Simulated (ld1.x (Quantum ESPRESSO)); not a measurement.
# Changing the settings of an ultrasoft potential for At

One potential is built and tested. Then one design choice at a time is changed, to learn what it costs or gains.

Program: ld1.x (Quantum ESPRESSO) 7.5. Reference atom: PBEsol, scalar-relativistic, spherical and spin-unpolarised. All values are calculated.

2 further runs of the same task are left out: 2 that didn't finish.

### 1 Settings

Typed settings, in words:

| Item | Value |
| --- | --- |
| element | astatine (At, Z = 85) |
| type | ultrasoft |
| frozen core | [Xe] 4f14 |
| valence charge | 17 |
| reference configuration | 5d10 6s2 6p5 |
| partial waves | 6s (bound): rcut 1.70, rcutus 1.80 bohr; 6s channel at -0.7 Ry: rcut 1.70, rcutus 1.80 bohr; 6p (bound): rcut 1.45, rcutus 1.95 bohr; 6p channel at -0.15 Ry: rcut 1.45, rcutus 1.95 bohr; 5d (bound): rcut 1.55, rcutus 1.90 bohr; 5d channel at -2.3 Ry: rcut 1.55, rcutus 1.90 bohr; 5f channel at -0.2 Ry: rc 1.95 bohr |
| local potential | the f channel |
| core correction | not asked for |
| augmentation charge | PSQ, inside the norm-conserving radii |

An earlier all-electron run gives the scale for the radii.

All-electron outer shells of the reference configuration (PBEsol, scalar-relativistic, ld1.x):

```
shell  level (eV)  outermost node (bohr)  outermost maximum (bohr)
   5s     -186.52                   0.43                      0.74
   5p     -116.78                   0.46                      0.81
   5d      -39.60                   0.49                      0.97
   6s      -19.43                   0.93                      1.70
   6p       -6.69                   1.07                      2.16
```

### 2 The first potential

Contents of At.in:

```
 &input
   title='At', zed=85., rel=1, dft='PBESOL', iswitch=3,
   config='[Xe] 4f14 5d10 5f-2 6s2 6p5',
   nld=4, rlderiv=2.15, eminld=-5.0, emaxld=5.0, deld=0.02
 /
 &inputp
   pseudotype=3, tm=.true., lloc=3,
   nlcc=.false.,
   which_augfun='PSQ', rmatch_augfun_nc=.true.,
   file_pseudopw='At.UPF', file_wfcaegen='ae.wfc', file_wfcncgen='nc.wfc', file_beta='beta', file_chi='chi', file_wfcusgen='us.wfc'
 /
7
6S  1  0   2.00   0.00  1.70  1.80  0.0
6S  1  0   0.00  -0.70  1.70  1.80  0.0
6P  2  1   5.00   0.00  1.45  1.95  0.0
6P  2  1   0.00  -0.15  1.45  1.95  0.0
5D  3  2  10.00   0.00  1.55  1.90  0.0
5D  3  2   0.00  -2.30  1.55  1.90  0.0
5F  4  3  -2.00  -0.20  1.95  1.95  0.0
 &test
   configts(1)='5d10 6s2 6p5'
 /
```

Launch:

```
$ ld1.x < At.in > At.out
```

What the program wrote to At.out (without the banner and most projector matrices):

```text
     Program LD1 v.7.5
     --------------------------- All-electron run ----------------------------

     At
     scalar relativistic calculation

     atomic number is 85.00
     dft =PBESOL   lsd =0 sic =0 latt =0  beta=0.20 tr2=1.0E-14
     Exchange-correlation= PBESOL
                           (   1   4  10   8   0   0   0)
     mesh =1285 r(mesh) = 100.21809 a.u. xmin = -7.00 dx = 0.01250
     1 Ry =  13.60569312 eV, c = 137.03599908

     n l     nl                  e(Ry)          e(Ha)          e(eV)
     1 0     1S 1( 2.00)     -7049.4427     -3524.7214    -95912.5543
     2 0     2S 1( 2.00)     -1278.0013      -639.0006    -17388.0934
     2 1     2P 1( 6.00)     -1086.6830      -543.3415    -14785.0760
     3 0     3S 1( 2.00)      -311.8023      -155.9012     -4242.2871
     3 1     3P 1( 6.00)      -257.5486      -128.7743     -3504.1267
     4 0     4S 1( 2.00)       -73.4093       -36.7046      -998.7842
     4 1     4P 1( 6.00)       -55.6473       -27.8237      -757.1203
     3 2     3D 1(10.00)      -204.8245      -102.4123     -2786.7799
     5 0     5S 1( 2.00)       -13.7091        -6.8546      -186.5224
     5 1     5P 1( 6.00)        -8.5830        -4.2915      -116.7780
     4 2     4D 1(10.00)       -35.9031       -17.9515      -488.4862
     4 3     4F 1(14.00)       -14.2974        -7.1487      -194.5256
     5 2     5D 1(10.00)        -2.9104        -1.4552       -39.5984
     6 0     6S 1( 2.00)        -1.4284        -0.7142       -19.4349
     6 1     6P 1( 5.00)        -0.4919        -0.2459        -6.6926

     final scf error:  9.3E-16 reached in  26 iterations

     Etot =  -45723.986014 Ry,  -22861.993007 Ha, -622106.522073 eV

     Ekin =   52269.747778 Ry,   26134.873889 Ha,  711166.147889 eV
     Encl = -114619.253969 Ry,  -57309.626984 Ha,-1559474.395487 eV
     Eh   =   17435.968351 Ry,    8717.984175 Ha,  237228.434682 eV
     Exc  =    -810.448175 Ry,    -405.224087 Ha,  -11026.709157 eV

     normalization and overlap integrals

     s(1S/1S) =  1.000000  <r> =   0.0153  <r2> =    0.0003  r(max) =   0.0093
     s(2S/2S) =  1.000000  <r> =   0.0643  <r2> =    0.0049  r(max) =   0.0541
     s(2P/2P) =  1.000000  <r> =   0.0588  <r2> =    0.0042  r(max) =   0.0454
     s(3S/3S) =  1.000000  <r> =   0.1659  <r2> =    0.0315  r(max) =   0.1526
     s(3P/3P) =  1.000000  <r> =   0.1685  <r2> =    0.0330  r(max) =   0.1545
     s(4S/4S) =  1.000000  <r> =   0.3633  <r2> =    0.1489  r(max) =   0.3438
     s(4P/4P) =  1.000000  <r> =   0.3886  <r2> =    0.1714  r(max) =   0.3614
     s(3D/3D) =  1.000000  <r> =   0.1528  <r2> =    0.0273  r(max) =   0.1249
     s(5S/5S) =  1.000000  <r> =   0.7883  <r2> =    0.6953  r(max) =   0.7370
     s(5P/5P) =  1.000000  <r> =   0.8950  <r2> =    0.9012  r(max) =   0.8145
     s(4D/4D) =  1.000000  <r> =   0.4065  <r2> =    0.1905  r(max) =   0.3706
     s(4F/4F) =  1.000000  <r> =   0.4178  <r2> =    0.2072  r(max) =   0.3270
     s(5D/5D) =  1.000000  <r> =   1.1231  <r2> =    1.4490  r(max) =   0.9703
     s(6S/6S) =  1.000000  <r> =   1.9516  <r2> =    4.2950  r(max) =   1.7029
     s(6P/6P) =  1.000000  <r> =   2.6279  <r2> =    7.9396  r(max) =   2.1594

     ------------------------ End of All-electron run ------------------------

     --------------------- Generating US pseudopotential ---------------------

      Generating local pot.: lloc=3, matching radius rcloc =   1.9500
      Wfc-us  6S rcutus= 1.790  Estimated cut-off energy=    14.18 Ry
      Wfc-us  6S rcutus= 1.790  Estimated cut-off energy=    15.24 Ry
      Wfc-us  6P rcutus= 1.930  Estimated cut-off energy=    19.44 Ry
      Wfc-us  6P rcutus= 1.930  Estimated cut-off energy=    19.85 Ry
      Wfc-us  5D rcutus= 1.882  Estimated cut-off energy=    34.62 Ry
      Wfc-us  5D rcutus= 1.882  Estimated cut-off energy=   269.87 Ry

     Q pseudized with Bessel functions
     Expected ecutrho=     173.4455 due to l1=  2   l2=  2

     ------------------- End of pseudopotential generation -------------------

     [... the all-electron block is printed once more ...]


     Computing logarithmic derivative in   2.14603
     Computing logarithmic derivative in   2.14603
     Computing the partial wave expansion
     R is outside the sphere for l=    0 j= 0.00
     R is outside the sphere for l=    0 j= 0.00
     R is outside the sphere for l=    1 j= 0.00
     R is outside the sphere for l=    1 j= 0.00
     R is outside the sphere for l=    2 j= 0.00
     R is outside the sphere for l=    2 j= 0.00
       no projector for channel:   3

     ---------------------- Testing the pseudopotential ----------------------

     At
     scalar relativistic calculation

     atomic number is 85.00   valence charge is 17.00
     dft =PBESOL   lsd =0 sic =0 latt =0  beta=0.20 tr2=1.0E-14
     mesh =1285 r(mesh) = 100.21809 xmin = -7.00 dx = 0.01250

     n l     nl             e AE (Ry)        e PS (Ry)    De AE-PS (Ry)
     3 2     5D   1(10.00)       -2.91043       -2.91043        0.00000
     1 0     6S   1( 2.00)       -1.42844       -1.42845        0.00001
     2 1     6P   1( 5.00)       -0.49190       -0.49190        0.00000

     eps = 6.4E-16  iter = 14

     Etot =  -45723.986014 Ry,  -22861.993007 Ha, -622106.522073 eV
     Etotps =  -193.144132 Ry,     -96.572066 Ha,   -2627.859795 eV

     Ekin =      42.943197 Ry,      21.471599 Ha,     584.271966 eV
     Encl =    -445.507972 Ry,    -222.753986 Ha,   -6061.444757 eV
     Ehrt =     164.600448 Ry,      82.300224 Ha,    2239.503188 eV
     Ecxc =     -18.991133 Ry,      -9.495567 Ha,    -258.387534 eV
     Epseu=      63.811328 Ry,      31.905664 Ha,     868.197343 eV

     ---------------------- End of pseudopotential test ----------------------
```

Run time: 1.6 s. Hardware: 1 thread, shared host. This counts the later configuration tests of the new file too.

Partial waves on a coarse radial grid (AE all-electron, PS pseudo):

```csv
r (bohr),6s AE,6s PS
0.098,-0.1596,0.0455
0.195,0.0557,0.0916
0.292,0.2932,0.1397
0.390,0.0699,0.1910
0.488,-0.2458,0.2456
0.585,-0.4213,0.3029
0.682,-0.4258,0.3632
0.780,-0.3026,0.4265
0.878,-0.1111,0.4909
0.975,0.0981,0.5545
1.072,0.2964,0.6162
1.170,0.4691,0.6747
1.268,0.6071,0.7274
1.365,0.7092,0.7719
1.463,0.7801,0.8073
1.560,0.8226,0.8315
1.658,0.8422,0.8438
1.755,0.8431,0.8432
1.852,0.8298,0.8298
1.950,0.8054,0.8054
2.047,0.7733,0.7733
2.145,0.7355,0.7355
2.242,0.6946,0.6946
2.340,0.6514,0.6514
2.438,0.6076,0.6076
2.535,0.5645,0.5645
```

### 3 Testing the new file in other configurations

Contents of At.test.in:

```
 &input
   title='At', zed=85., rel=1, dft='PBESOL', iswitch=2,
   config='[Xe] 4f14 5d10 5f-2 6s2 6p5'
 /
 &test
   file_pseudo='At.UPF', nconf=8,
   configts(1)='5d10 6s2 6p5',
   configts(2)='5d10 6s2 6p4',
   configts(3)='5d10 6s2 6p3',
   configts(4)='5d10 6s2 6p2',
   configts(5)='5d9 6s2 6p6',
   configts(6)='5d10 6s1 6p5',
   configts(7)='5d9 6s2 6p5',
   configts(8)='5d10 6s2 6p4.5'
 /
```

Launch:

```
$ ld1.x < At.test.in > At.test.out
```

At.test.out, the pseudopotential blocks:

```text
     ---------------------- Testing the pseudopotential ----------------------

     At
     scalar relativistic calculation

     atomic number is 85.00   valence charge is 17.00
     dft =PBESOL   lsd =0 sic =0 latt =0  beta=0.20 tr2=1.0E-14
     mesh =1285 r(mesh) = 100.21809 xmin = -7.00 dx = 0.01250

     n l     nl             e AE (Ry)        e PS (Ry)    De AE-PS (Ry)
     3 2     5D   1(10.00)       -2.91043       -2.91043        0.00000
     1 0     6S   1( 2.00)       -1.42844       -1.42845        0.00001
     2 1     6P   1( 5.00)       -0.49190       -0.49190        0.00000

     eps = 2.3E-15  iter =  6

     Etot =  -45723.986014 Ry,  -22861.993007 Ha, -622106.522073 eV
     Etotps =  -193.144133 Ry,     -96.572067 Ha,   -2627.859804 eV

     Ekin =      42.943197 Ry,      21.471598 Ha,     584.271960 eV
     Encl =    -445.507972 Ry,    -222.753986 Ha,   -6061.444750 eV
     Ehrt =     164.600448 Ry,      82.300224 Ha,    2239.503184 eV
     Ecxc =     -18.991133 Ry,      -9.495567 Ha,    -258.387533 eV
     Epseu=      63.811327 Ry,      31.905664 Ha,     868.197336 eV

     ---------------------- End of pseudopotential test ----------------------
```

7 tests gave no usable energy difference (5d10 6s2 6p4; 5d10 6s2 6p3; 5d10 6s2 6p2; 5d9 6s2 6p6; others); the test run stopped with "negative rho".

### 4 Scattering by logarithmic derivatives

Taken from the files of the generation run. The phase is arctan(r·u′/u) with u = r·R, unwrapped, with energies in Ry. A pole is an energy at which the radial function vanishes at the test radius. The pseudo phase is shifted by a multiple of π to meet the all-electron one at the reference energy. Levels narrower than the energy grid can be missing from the poles. Where the grid stepped over a known ghost or core level, its pole and its step of π were put in at the level's energy. Left out: d, where the overlap operator is not positive , so their phases aren't trusted. The last column is the largest difference on the grid between −1 and +1 Ry.

| channel | radius (bohr) | reference (Ry) | poles AE | poles PS | window around the reference with phases within 0.05 rad (Ry) | largest difference near zero (rad) |
| --- | --- | --- | --- | --- | --- | --- |
| s | 2.15 | -1.43 | 1.00 | -4.79, 1.00 | above -4.8 | 0.000 |
| p | 2.15 | -0.49 | 3.60 | -3.65, 3.62 | above -3.6 | 0.000 |
| f | 2.15 | -0.20 | 3.22 | 3.32 | the whole range | 0.007 |

Phases (rad) along the scan:

```csv
E (Ry),f AE,f PS,s AE,s PS
-5.00,1.377,1.378,1.278,4.424
-4.48,1.368,1.368,1.242,1.242
-3.96,1.357,1.357,1.189,1.189
-3.44,1.345,1.345,1.106,1.106
-2.92,1.329,1.329,0.956,0.956
-2.40,1.310,1.310,0.622,0.621
-1.88,1.286,1.286,-0.164,-0.164
-1.36,1.253,1.253,-0.931,-0.931
-0.84,1.207,1.207,-1.256,-1.256
-0.32,1.135,1.135,-1.405,-1.405
0.20,1.006,1.007,-1.490,-1.490
0.72,0.714,0.717,-1.547,-1.547
1.24,-0.094,-0.077,-1.589,-1.590
1.76,-1.001,-0.981,-1.624,-1.625
2.28,-1.345,-1.330,-1.656,-1.657
2.80,-1.496,-1.482,-1.686,-1.688
3.32,-1.586,-1.571,-1.718,-1.720
3.84,-1.653,-1.635,-1.753,-1.757
4.36,-1.714,-1.690,-1.795,-1.803
4.88,-1.780,-1.745,-1.850,-1.865
```

### 5 Plane-wave convergence, by spherical Bessel functions

A separate test, outside the generator: the pseudo-atom's Hamiltonian at the reference potential is diagonalised in spherical Bessel functions j_l(qr) that vanish at 20 bohr, with q² up to the cutoff.

No cutoffs are read. The overlap operator is not positive in d (lowest eigenvalue -1.752), so the test is not defined there. Ghost test: ghost states, bound below the all-electron valence or empty levels of the same l: s at -65.1 eV, p at -43.4 eV (d not tested).

[end of part 1 of 2]
